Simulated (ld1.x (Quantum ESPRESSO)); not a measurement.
# Ga: generating and testing an ultrasoft potential

Task: generate the file, and judge it by its errors in other configurations, its logarithmic derivatives, its ghosts and its cutoff.

Program: ld1.x (Quantum ESPRESSO) 7.5. Reference atom: PBE, scalar-relativistic, spherical and spin-unpolarised. All values are calculated.

### 1 Settings

Typed settings, in words:

```
element                 : gallium (Ga, Z = 31)
type                    : ultrasoft
frozen core             : [Ar]
valence charge          : 13
reference configuration : 3d10 4s1 4p2
partial waves           : 4s (bound): rcut 1.75, rcutus 2.10 bohr; 4s channel at 0.65 Ry: rcut 1.75, rcutus 2.10 bohr; 4p (bound): rcut 1.80, rcutus 2.55 bohr; 4p channel at 0.25 Ry: rcut 1.80, rcutus 2.55 bohr; 3d (bound): rcut 1.00, rcutus 1.35 bohr; 3d channel at -0.95 Ry: rcut 1.00, rcutus 1.35 bohr
local potential         : all-electron potential smoothed inside 1.00 bohr (lloc = -1)
core correction         : Bessel-smoothed model core inside 1.30 bohr
augmentation charge     : PSQ, radius 1.10 bohr
```

The outer shells as boxes (Hund's rule for the drawing; the calculation is spin-unpolarised):

```
[Ar] core
3d [↑↓][↑↓][↑↓][↑↓][↑↓]
4s [↑ ]
4p [↑ ][↑ ][  ]
```

An earlier all-electron run gives the scale for the radii.

All-electron outer shells of the reference configuration (PBE, scalar-relativistic, ld1.x):

```
shell  level (eV)  outermost node (bohr)  outermost maximum (bohr)
   3s     -150.06                   0.27                      0.56
   3p     -100.79                   0.24                      0.56
   3d      -21.04                      –                      0.53
   4s      -10.04                   0.80                      1.87
   4p       -3.35                   0.87                      2.47
```

### 2 The generation run

File Ga.in:

```
 &input
   title='Ga', zed=31., rel=1, dft='PBE', iswitch=3,
   config='[Ar] 3d10 4s1 4p2',
   nld=3, rlderiv=2.75, eminld=-4.0, emaxld=5.0, deld=0.02
 /
 &inputp
   pseudotype=3, tm=.true., lloc=-1, rcloc=1.00,
   nlcc=.true., new_core_ps=.true., rcore=1.30,
   which_augfun='PSQ', rmatch_augfun=1.10,
   file_pseudopw='Ga.UPF', file_wfcaegen='ae.wfc', file_wfcncgen='nc.wfc', file_beta='beta', file_chi='chi', file_wfcusgen='us.wfc'
 /
6
4S  1  0   1.00   0.00  1.75  2.10  0.0
4S  1  0   0.00   0.65  1.75  2.10  0.0
4P  2  1   2.00   0.00  1.80  2.55  0.0
4P  2  1   0.00   0.25  1.80  2.55  0.0
3D  3  2  10.00   0.00  1.00  1.35  0.0
3D  3  2   0.00  -0.95  1.00  1.35  0.0
 &test
   configts(1)='3d10 4s1 4p2'
 /
```

Launch:

```sh
$ ld1.x < Ga.in > Ga.out
```

Output in Ga.out (without the banner and most projector matrices):

```text
     Program LD1 v.7.5
     --------------------------- All-electron run ----------------------------

     Ga
     scalar relativistic calculation

     atomic number is 31.00
     dft =PBE   lsd =0 sic =0 latt =0  beta=0.20 tr2=1.0E-14
     Exchange-correlation= PBE
                           (   1   4   3   4   0   0   0)
     mesh =1205 r(mesh) = 101.09016 a.u. xmin = -7.00 dx = 0.01250
     1 Ry =  13.60569312 eV, c = 137.03599908

     n l     nl                  e(Ry)          e(Ha)          e(eV)
     1 0     1S 1( 2.00)      -752.0318      -376.0159    -10231.9136
     2 0     2S 1( 2.00)       -92.9156       -46.4578     -1264.1818
     2 1     2P 1( 6.00)       -80.8997       -40.4499     -1100.6968
     3 0     3S 1( 2.00)       -11.0293        -5.5147      -150.0616
     3 1     3P 1( 6.00)        -7.4082        -3.7041      -100.7938
     3 2     3D 1(10.00)        -1.5461        -0.7730       -21.0351
     4 0     4S 1( 1.00)        -0.7382        -0.3691       -10.0436
     4 1     4P 1( 2.00)        -0.2461        -0.1231        -3.3484

     final scf error:  8.5E-15 reached in  34 iterations

     Etot =   -3887.398627 Ry,   -1943.699314 Ha,  -52890.752772 eV

     Ekin =    3953.480589 Ry,    1976.740295 Ha,   53789.843664 eV
     Encl =   -9364.231684 Ry,   -4682.115842 Ha, -127406.862630 eV
     Eh   =    1674.170646 Ry,     837.085323 Ha,   22778.252042 eV
     Exc  =    -150.818178 Ry,     -75.409089 Ha,   -2051.985848 eV

     normalization and overlap integrals

     s(1S/1S) =  1.000000  <r> =   0.0486  <r2> =    0.0032  r(max) =   0.0319
     s(2S/2S) =  1.000000  <r> =   0.2178  <r2> =    0.0560  r(max) =   0.1833
     s(2P/2P) =  1.000000  <r> =   0.1907  <r2> =    0.0446  r(max) =   0.1464
     s(3S/3S) =  1.000000  <r> =   0.6518  <r2> =    0.4906  r(max) =   0.5647
     s(3P/3P) =  1.000000  <r> =   0.6791  <r2> =    0.5440  r(max) =   0.5647
     s(3D/3D) =  1.000000  <r> =   0.8064  <r2> =    0.8506  r(max) =   0.5305
     s(4S/4S) =  1.000000  <r> =   2.2935  <r2> =    6.1048  r(max) =   1.8748
     s(4P/4P) =  1.000000  <r> =   3.2135  <r2> =   12.3614  r(max) =   2.4683

     ------------------------ End of All-electron run ------------------------

     --------------------- Generating US pseudopotential ---------------------

      Generating local potential from pseudized AE potential:
      Matching radius rcloc =   1.0000

      Local pseudo, rcloc= 0.991 Estimated cut-off energy=    25.12 Ry

      Computing core charge for nlcc:

       r > 1.30 : true rho core
      Core charge pseudized with two Bessel functions
      Integrated core pseudo-charge :   4.86
      Wfc-us  4S rcutus= 2.098  Estimated cut-off energy=    10.44 Ry
      Wfc-us  4S rcutus= 2.098  Estimated cut-off energy=    13.69 Ry
      Wfc-us  4P rcutus= 2.563  Estimated cut-off energy=    11.46 Ry
      Wfc-us  4P rcutus= 2.563  Estimated cut-off energy=    12.55 Ry
      Wfc-us  3D rcutus= 1.338  Estimated cut-off energy=    65.81 Ry
      Wfc-us  3D rcutus= 1.338  Estimated cut-off energy=    75.45 Ry

     Q pseudized with Bessel functions
     Expected ecutrho=     342.2501 due to l1=  2   l2=  2

     ------------------- End of pseudopotential generation -------------------

     [... the all-electron block is printed once more ...]


     Computing logarithmic derivative in   2.74500
     Computing logarithmic derivative in   2.74500
     Computing the partial wave expansion
     R is outside the sphere for l=    0 j= 0.00
     R is outside the sphere for l=    0 j= 0.00
     R is outside the sphere for l=    1 j= 0.00
     R is outside the sphere for l=    1 j= 0.00
     R is outside the sphere for l=    2 j= 0.00
     R is outside the sphere for l=    2 j= 0.00

     ---------------------- Testing the pseudopotential ----------------------

     Ga
     scalar relativistic calculation

     atomic number is 31.00   valence charge is 13.00
     dft =PBE   lsd =0 sic =0 latt =0  beta=0.20 tr2=1.0E-14
     mesh =1205 r(mesh) = 101.09016 xmin = -7.00 dx = 0.01250

     n l     nl             e AE (Ry)        e PS (Ry)    De AE-PS (Ry)
     3 2     3D   1(10.00)       -1.54605       -1.54606        0.00000
     1 0     4S   1( 1.00)       -0.73819       -0.73819        0.00000
     2 1     4P   1( 2.00)       -0.24611       -0.24611        0.00000

     eps = 4.0E-15  iter =  4

     Etot =   -3887.398627 Ry,   -1943.699314 Ha,  -52890.752772 eV
     Etotps =  -164.556681 Ry,     -82.278341 Ha,   -2238.907705 eV

     Ekin =      47.737509 Ry,      23.868755 Ha,     649.501903 eV
     Encl =    -420.466740 Ry,    -210.233370 Ha,   -5720.741435 eV
     Ehrt =     144.028179 Ry,      72.014090 Ha,    1959.603207 eV
     Ecxc =     -33.798291 Ry,     -16.899145 Ha,    -459.849170 eV
     (Ecc =      -7.809658 Ry,      -3.904829 Ha,    -106.255815 eV)
     Epseu=      97.942661 Ry,      48.971331 Ha,    1332.577791 eV

     ---------------------- End of pseudopotential test ----------------------
```

Run time: 3.6 s. Hardware: 1 thread, shared host. (Generation and the later configuration tests together.)

Partial waves on a coarse radial grid (AE all-electron, PS pseudo):

```
r (bohr)    4s AE   4s PS
   0.128   0.1877  0.0844
   0.255   0.0105  0.1669
   0.382  -0.2560  0.2468
   0.510  -0.3205  0.3237
   0.638  -0.2241  0.3958
   0.765  -0.0569  0.4616
   0.893   0.1253  0.5215
   1.020   0.2905  0.5739
   1.148   0.4295  0.6191
   1.275   0.5372  0.6562
   1.402   0.6165  0.6854
   1.530   0.6711  0.7068
   1.658   0.7044  0.7201
   1.785   0.7201  0.7255
   1.912   0.7221  0.7232
   2.040   0.7133  0.7133
   2.168   0.6960  0.6960
   2.295   0.6727  0.6727
   2.422   0.6449  0.6449
   2.550   0.6137  0.6137
   2.678   0.5806  0.5806
   2.805   0.5468  0.5468
   2.932   0.5127  0.5127
   3.060   0.4786  0.4786
   3.188   0.4453  0.4453
   3.315   0.4132  0.4132
```

### 3 Configuration tests

File Ga.test.in:

```
 &input
   title='Ga', zed=31., rel=1, dft='PBE', iswitch=2,
   config='[Ar] 3d10 4s1 4p2'
 /
 &test
   file_pseudo='Ga.UPF', nconf=8,
   configts(1)='3d10 4s1 4p2',
   configts(2)='3d10 4s2 4p1',
   configts(3)='3d10 4s2 4p0',
   configts(4)='3d10 4s1 4p0',
   configts(5)='3d10 4s2 4p0.5',
   configts(6)='3d9 4s2 4p2',
   configts(7)='3d9 4s0 4p0',
   configts(8)='3d10 4s1 4p1'
 /
```

Launch:

```sh
$ ld1.x < Ga.test.in > Ga.test.out
```

Ga.test.out, the pseudopotential blocks:

```text
     ---------------------- Testing the pseudopotential ----------------------

     Ga
     scalar relativistic calculation

     atomic number is 31.00   valence charge is 13.00
     dft =PBE   lsd =0 sic =0 latt =0  beta=0.20 tr2=1.0E-14
     mesh =1205 r(mesh) = 101.09016 xmin = -7.00 dx = 0.01250

     n l     nl             e AE (Ry)        e PS (Ry)    De AE-PS (Ry)
     3 2     3D   1(10.00)       -1.54605       -1.54606        0.00000
     1 0     4S   1( 1.00)       -0.73819       -0.73819        0.00000
     2 1     4P   1( 2.00)       -0.24611       -0.24611        0.00000

     eps = 4.0E-15  iter =  4

     Etot =   -3887.398627 Ry,   -1943.699314 Ha,  -52890.752772 eV
     Etotps =  -164.556681 Ry,     -82.278341 Ha,   -2238.907705 eV

     Ekin =      47.737509 Ry,      23.868755 Ha,     649.501903 eV
     Encl =    -420.466740 Ry,    -210.233370 Ha,   -5720.741435 eV
     Ehrt =     144.028179 Ry,      72.014090 Ha,    1959.603207 eV
     Ecxc =     -33.798291 Ry,     -16.899145 Ha,    -459.849170 eV
     (Ecc =      -7.809658 Ry,      -3.904829 Ha,    -106.255815 eV)
     Epseu=      97.942661 Ry,      48.971331 Ha,    1332.577791 eV

     ---------------------- End of pseudopotential test ----------------------

     ---------------------- Testing the pseudopotential ----------------------

     Ga
     [...]
     n l     nl             e AE (Ry)        e PS (Ry)    De AE-PS (Ry)
     3 2     3D   1(10.00)       -1.40782       -1.40709       -0.00073
     1 0     4S   1( 2.00)       -0.65769       -0.65772        0.00003
     2 1     4P   1( 1.00)       -0.18956       -0.18956        0.00000

     eps = 3.8E-15  iter =  9

     Etot =   -3887.879138 Ry,   -1943.939569 Ha,  -52897.290452 eV
     Etotps =  -165.037255 Ry,     -82.518627 Ha,   -2245.446239 eV
     dEtot_ae =      -0.480511 Ry
     dEtot_ps =      -0.480573 Ry,   Delta E=       0.000063 Ry

     [...]
     ---------------------- End of pseudopotential test ----------------------

     ---------------------- Testing the pseudopotential ----------------------

     Ga
     [...]
     n l     nl             e AE (Ry)        e PS (Ry)    De AE-PS (Ry)
     3 2     3D   1(10.00)       -2.01549       -2.01445       -0.00104
     1 0     4S   1( 2.00)       -1.20034       -1.20038        0.00004
     2 1     4P   1( 0.00)       -0.66647       -0.66649        0.00002

     eps = 9.8E-15  iter =  8

     Etot =   -3887.461073 Ry,   -1943.730537 Ha,  -52891.602393 eV
     Etotps =  -164.619129 Ry,     -82.309564 Ha,   -2239.757346 eV
     dEtot_ae =      -0.062446 Ry
     dEtot_ps =      -0.062447 Ry,   Delta E=       0.000001 Ry

     [...]
     ---------------------- End of pseudopotential test ----------------------

     ---------------------- Testing the pseudopotential ----------------------

     Ga
     [...]
     n l     nl             e AE (Ry)        e PS (Ry)    De AE-PS (Ry)
     3 2     3D   1(10.00)       -2.89274       -2.89311        0.00037
     1 0     4S   1( 1.00)       -1.91606       -1.91604       -0.00002
     2 1     4P   1( 0.00)       -1.30377       -1.30378        0.00002

     eps = 1.3E-16  iter = 10

     Etot =   -3885.908206 Ry,   -1942.954103 Ha,  -52870.474558 eV
     Etotps =  -163.066087 Ry,     -81.533044 Ha,   -2218.627145 eV
     dEtot_ae =       1.490421 Ry
     dEtot_ps =       1.490594 Ry,   Delta E=      -0.000172 Ry

     [...]
     ---------------------- End of pseudopotential test ----------------------

     ---------------------- Testing the pseudopotential ----------------------

     Ga
     [...]
     n l     nl             e AE (Ry)        e PS (Ry)    De AE-PS (Ry)
     3 2     3D   1(10.00)       -1.68964       -1.68879       -0.00086
     1 0     4S   1( 2.00)       -0.91338       -0.91342        0.00004
     2 1     4P   1( 0.50)       -0.41320       -0.41321        0.00001

     eps = 1.2E-15  iter =  9

     Etot =   -3887.729917 Ry,   -1943.864958 Ha,  -52895.260192 eV
     Etotps =  -164.888016 Ry,     -82.444008 Ha,   -2243.415741 eV
     dEtot_ae =      -0.331289 Ry
     dEtot_ps =      -0.331335 Ry,   Delta E=       0.000045 Ry

     [...]
     ---------------------- End of pseudopotential test ----------------------

     ---------------------- Testing the pseudopotential ----------------------

     Ga
     [...]
     n l     nl             e AE (Ry)        e PS (Ry)    De AE-PS (Ry)
     3 2     3D   1( 9.00)       -2.06260       -2.06163       -0.00097
     1 0     4S   1( 2.00)       -0.83426       -0.83222       -0.00203
     2 1     4P   1( 2.00)       -0.28571       -0.28679        0.00107

     eps = 1.6E-15  iter = 13

     Etot =   -3886.386008 Ry,   -1943.193004 Ha,  -52876.975387 eV
     Etotps =  -163.541630 Ry,     -81.770815 Ha,   -2225.097235 eV
     dEtot_ae =       1.012619 Ry
     dEtot_ps =       1.015051 Ry,   Delta E=      -0.002432 Ry

     [...]
     ---------------------- End of pseudopotential test ----------------------

     ---------------------- Testing the pseudopotential ----------------------

     Ga
     [...]
     n l     nl             e AE (Ry)        e PS (Ry)    De AE-PS (Ry)
     3 2     3D   1( 9.00)       -5.56487       -5.60936        0.04449  !
     1 0     4S   1( 0.00)       -3.74360       -3.75352        0.00992  !
     2 1     4P   1( 0.00)       -2.94776       -2.98869        0.04093  !

     eps = 3.3E-15  iter =  9

     Etot =   -3878.914899 Ry,   -1939.457449 Ha,  -52775.325765 eV
     Etotps =  -156.050171 Ry,     -78.025086 Ha,   -2123.170739 eV
     dEtot_ae =       8.483729 Ry
     dEtot_ps =       8.506510 Ry,   Delta E=      -0.022782 Ry

     [...]
     ---------------------- End of pseudopotential test ----------------------

     ---------------------- Testing the pseudopotential ----------------------

     Ga
     [...]
     n l     nl             e AE (Ry)        e PS (Ry)    De AE-PS (Ry)
     3 2     3D   1(10.00)       -2.14975       -2.14978        0.00003
     1 0     4S   1( 1.00)       -1.28054       -1.28053       -0.00001
     2 1     4P   1( 1.00)       -0.73071       -0.73071       -0.00000

     eps = 5.8E-15  iter = 12

     Etot =   -3886.919219 Ry,   -1943.459609 Ha,  -52884.230082 eV
     Etotps =  -164.077219 Ry,     -82.038610 Ha,   -2232.384296 eV
     dEtot_ae =       0.479409 Ry
     dEtot_ps =       0.479462 Ry,   Delta E=      -0.000053 Ry

     [...]
     ---------------------- End of pseudopotential test ----------------------
```

Energies count from the reference configuration 3d10 4s1 4p2; the error is all-electron less pseudo.

```tsv
valence configuration	charge	ΔE all-electron (eV)	error AE − PS (meV)
3d10 4s2 4p1	0	-6.538	+0.9
3d10 4s2 4p0	+1	-0.850	0.0
3d10 4s1 4p0	+2	20.278	-2.3
3d10 4s2 4p0.5	+0.5	-4.507	+0.6
3d9 4s2 4p2	0	13.777	-33
3d9 4s0 4p0	+4	115.427	-310
3d10 4s1 4p1	+1	6.523	-0.7
```

### 4 Does it scatter like the atom?

Taken from the files of the generation run. The phase is arctan(r·u′/u) with u = r·R, unwrapped, with energies in Ry. A pole is an energy at which the radial function vanishes at the test radius. The pseudo phase is shifted by a multiple of π to meet the all-electron one at the reference energy. Levels narrower than the energy grid can be missing from the poles. The last column is the largest difference on the grid between −1 and +1 Ry.

```tsv
channel	radius (bohr)	reference (Ry)	poles AE	poles PS	window around the reference with phases within 0.05 rad (Ry)	largest difference near zero (rad)
s	2.75	-0.74	0.13	0.13	the whole range	0.000
p	2.75	-0.25	1.15	1.15, 3.29	below 2.5	0.000
d	2.75	-1.55	-1.52, 3.00	-1.52, 3.01	the whole range	0.000
```

Phases (rad) along the scan:

```
E (Ry)    d AE    d PS    p AE    p PS
 -4.00   1.390   1.390   1.374   1.373
 -3.52   1.378   1.378   1.358   1.357
 -3.04   1.363   1.363   1.337   1.337
 -2.56   1.344   1.344   1.310   1.310
 -2.08   1.313   1.313   1.270   1.270
 -1.60   0.997   0.996   1.205   1.205
 -1.12  -1.846  -1.846   1.078   1.077
 -0.64  -1.917  -1.917   0.719   0.719
 -0.16  -2.021  -2.021  -0.531  -0.531
  0.32  -2.239  -2.239  -1.278  -1.278
  0.80  -2.877  -2.877  -1.490  -1.490
  1.28  -3.968  -3.968  -1.594  -1.595
  1.76  -4.410  -4.410  -1.667  -1.672
  2.24  -4.580  -4.580  -1.738  -1.758
  2.72  -4.672  -4.672  -1.829  -1.968
  3.20  -4.737  -4.736  -1.984  -4.606
  3.68  -4.793  -4.792  -2.376  -4.913
  4.16  -4.853  -4.852  -3.478  -5.138
  4.64  -4.935  -4.931  -4.202  -5.706
```

### 5 Plane-wave convergence, by spherical Bessel functions

This step uses the generator's waves and projectors in a separate script. Basis: spherical Bessel functions vanishing at 20 bohr, q² up to the cutoff; potential fixed at the reference.

All-electron valence levels (Ry): 4s -0.7382, 4p -0.2461, 3d -1.5460. The lowest levels of each channel (Ry) by cutoff; the last column sums, over occupied levels, occupation times the distance from the level at 400 Ry. A positive value at high cutoff is not a bound level.

```
cutoff (Ry)      s #1     s #2     p #1     d #1    f #1  Σ f·Δε (mRy)
          8   -0.7381  -0.0373  -0.2454   0.0413  0.1027       15875.1
         18   -3.1859  -0.7382  -0.2461  -0.1906  0.1027       13555.1
         35  -16.0310  -0.7382  -0.2461  -1.3652  0.1027        1809.1
         55  -19.4547  -0.7382  -0.2461  -1.5434  0.1027          26.3
         70  -19.9146  -0.7382  -0.2461  -1.5451  0.1027           9.5
         90  -20.0489  -0.7382  -0.2461  -1.5457  0.1027           3.1
        110  -20.0715  -0.7382  -0.2461  -1.5460  0.1027           0.9
        140  -20.0788  -0.7382  -0.2461  -1.5460  0.1027           0.4
        400  -20.0793  -0.7382  -0.2461  -1.5461  0.1027           0.0
```

The sum stays within 10 mRy from 70 Ry and within 1 mRy from 110 Ry. The sum leaves out empty levels, which can need more. Ghost test: ghost state, bound below the all-electron valence or empty levels of the same l: s at -273.2 eV.

### 6 Outcome

| quantity | value |
| --- | --- |
| cutoffs for 10 and 1 mRy, occupied levels | 70 Ry and 110 Ry |
| bound ghosts | s at -273.19 eV |
| largest test error (AE − PS) | -310 meV, for 3d9 4s0 4p0 |
| largest phase difference near zero energy, channels read | 0.000 rad |
| lowest eigenvalue of the overlap (Bessel basis) | 0.132 (s) |
| density cutoff estimated by the generator | 342 Ry |

It has a bound ghost (s), a state that the atom doesn't have, and that rules the file out. By total energies transferability is fair for so large an energy: the largest error is 310 meV on 115.4 eV, for 3d9 4s0 4p0. That test lies far up in energy; among those under 40 eV, nearer to bonding, the largest error is 33 meV. The potential is of middling hardness: the looser tolerance needs 70 Ry. The slowest occupied level is 3d: taken alone it needs 70 Ry to come within 1 mRy, against 8 Ry for 4p. Near zero energy the phases of the channels with partial waves agree within 0.001 rad.
